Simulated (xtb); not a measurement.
# GFN2-xTB run of CH7BO2Si (SMILES CB(O)O[SiH3])

We compute a structure relaxation of CH7BO2Si. 

Program for the calculation: xtb 6.7.1 later snapshot.

4 further runs of the same task are left out: 4 set aside as unsound or not needed.

### 1 The structure to begin with

CH7BO2Si has 12 atoms, charge 0, and is taken as a singlet. SMILES: `CB(O)O[SiH3]`. Geometry: a rough force-field guess. This is one conformer, not always the lowest. The run starts from this shape.

Bond lengths: C1–B2 1.551 Å, B2–O3 1.434 Å, B2–O4 1.507 Å, O4–Si5 1.716 Å, C1–H6 1.138 Å, C1–H7 1.066 Å, C1–H8 1.159 Å, O3–H9 0.974 Å, Si5–H10 1.449 Å, Si5–H11 1.460 Å, Si5–H12 1.487 Å. Some angles: C1–B2–O3 117.5°, C1–B2–O4 124.3°, O3–B2–O4 118.1°, B2–O4–Si5 105.5°, B2–C1–H6 110.2°, B2–C1–H7 112.7°, B2–C1–H8 107.2°, B2–O3–H9 108.3°, O4–Si5–H10 106.9°, O4–Si5–H11 111.3°.

### 2 A structure relaxation at GFN2-xTB

coord reads:

```
$coord
     -2.952886042340     -0.379268033212      1.352665960007  c
     -0.154201651769      0.472242558544      1.527843571760  b
      1.341138630647     -0.544997014342      3.546826963310  o
      1.054845122766      2.382755670541     -0.204279394072  o
      2.154854699911      0.682191130990     -2.737457264133  si
     -4.026628426353      0.237727546478      3.110678173746  h
     -3.142803517865     -2.356677450021      1.017239572886  h
     -3.872615747196      0.753244833276     -0.280624329507  h
      2.173751961157     -2.069061133853      2.939468986855  h
      3.219148453300      2.483667045596     -4.503217354983  h
      0.135493363136     -0.787259903519     -3.910032324463  h
      4.215223093590     -0.978878132556     -1.795050845782  h
$end
```

Command:

```
$ xtb coord --gfn2 --opt tight --parallel 1 | tee out.txt
```

Log:

```text
* xtb version 6.7.1
[...]
          :  # basis functions                  33          :
[...]
          :  # electrons                        30          :
[...]
          :  Hamiltonian                  GFN2-xTB          :
[...]
          :  net charge                          0          :
          :  unpaired electrons                  0          :
[...]
   *** convergence criteria satisfied after 13 iterations ***
[...]
   *** GEOMETRY OPTIMIZATION CONVERGED AFTER 59 ITERATIONS ***
[...]
   *** convergence criteria satisfied after 3 iterations ***
[...]
         ::                     SUMMARY                     ::
         :::::::::::::::::::::::::::::::::::::::::::::::::::::
         :: total energy             -16.955015004792 Eh    ::
         :: gradient norm              0.000591520145 Eh/a0 ::
         :: HOMO-LUMO gap              6.218464475028 eV    ::
         ::.................................................::
         :: SCC energy               -17.107385238285 Eh    ::
         :: -> isotropic ES            0.084395373647 Eh    ::
         :: -> anisotropic ES          0.002724299422 Eh    ::
         :: -> anisotropic XC          0.000825910456 Eh    ::
         :: -> dispersion             -0.006172007652 Eh    ::
         :: repulsion energy           0.152370233493 Eh    ::
         :: add. restraining           0.000000000000 Eh    ::
         :: total charge              -0.000000000000 e     ::
         :::::::::::::::::::::::::::::::::::::::::::::::::::::
[...]
        15        2.0000           -0.4055242             -11.0349 (HOMO)
        16                         -0.1769999              -4.8164 (LUMO)
[...]
     #   Z          covCN         q      C6AA      α(0)
     1   6          3.672    -0.206    24.850     7.145
     2   5          2.496     0.443    16.905     7.198
     3   8          1.593    -0.461    22.101     6.344
     4   8          1.558    -0.432    21.535     6.261
     5  14          3.547     0.503    99.037    19.173
     6   1          0.925     0.047     2.358     2.402
     7   1          0.925     0.039     2.461     2.453
     8   1          0.925     0.042     2.419     2.432
     9   1          0.806     0.305     0.705     1.318
    10   1          0.918    -0.093     5.330     3.611
    11   1          0.918    -0.095     5.388     3.631
    12   1          0.918    -0.093     5.334     3.612
[...]
molecular dipole:
                 x           y           z       tot (Debye)
 q only:        0.284       0.047      -0.317
   full:        0.371       0.057      -0.179       1.058
molecular quadrupole (traceless):
[...]
          | TOTAL ENERGY              -16.955015004792 Eh   |
          | GRADIENT NORM               0.000591520145 Eh/α |
          | HOMO-LUMO GAP               6.218464475028 eV   |
           -------------------------------------------------
[...]
```

Standard error:

```text
normal termination of xtb
```

Run time: 0.21 s. Hardware: 1 thread of Arm Neoverse V2, shared host.

The path in brief:

```
step  energy from the first frame kept (eV)
   0                                 0.0000
   3                                -0.9832
   6                                -1.3067
   9                                -1.5883
  12                                -1.6299
  15                                -1.6394
  18                                -1.6398
  21                                -1.6421
  24                                -1.6452
  27                                -1.6527
  30                                -1.6641
  33                                -1.6695
  36                                -1.6706
  39                                -1.6709
  42                                -1.6716
  45                                -1.6720
  48                                -1.6722
  51                                -1.6728
  54                                -1.6731
  57                                -1.6733
  58                                -1.6734
```

After the run. Bond lengths: C1–B2 1.593 Å, B2–O3 1.348 Å, B2–O4 1.348 Å, O4–Si5 1.609 Å, C1–H6 1.085 Å, C1–H7 1.087 Å, C1–H8 1.088 Å, O3–H9 0.959 Å, Si5–H10 1.463 Å, Si5–H11 1.466 Å, Si5–H12 1.463 Å. Some angles: C1–B2–O3 119.0°, C1–B2–O4 121.8°, O3–B2–O4 119.2°, B2–O4–Si5 151.2°, B2–C1–H6 111.7°, B2–C1–H7 111.0°, B2–C1–H8 110.5°, B2–O3–H9 115.3°, O4–Si5–H10 104.9°, O4–Si5–H11 112.4°.

### 3 Summary of results

At GFN2-xTB:

| quantity | value |
| --- | --- |
| total energy at the end | -16.95502 Eh |
| dipole moment | 1.06 D |
| HOMO energy | -11.03 eV |
| LUMO energy | -4.82 eV |
| HOMO–LUMO gap | 6.22 eV |
| dispersion energy | -16.20 kJ/mol |
| mean polarisability (D4 model) | 65.6 bohr³ |

What this shows: At the final geometry: Bond lengths: C1–B2 1.593 Å, B2–O3 1.348 Å, B2–O4 1.348 Å, O4–Si5 1.609 Å, C1–H6 1.085 Å, C1–H7 1.087 Å, C1–H8 1.088 Å, O3–H9 0.959 Å, Si5–H10 1.463 Å, Si5–H11 1.466 Å, Si5–H12 1.463 Å. Some angles: C1–B2–O3 119.0°, C1–B2–O4 121.8°, O3–B2–O4 119.2°, B2–O4–Si5 151.2°, B2–C1–H6 111.7°, B2–C1–H7 111.0°, B2–C1–H8 110.5°, B2–O3–H9 115.3°, O4–Si5–H10 104.9°, O4–Si5–H11 112.4°. The optimisation took 59 steps and changed the energy by -1.673 eV.
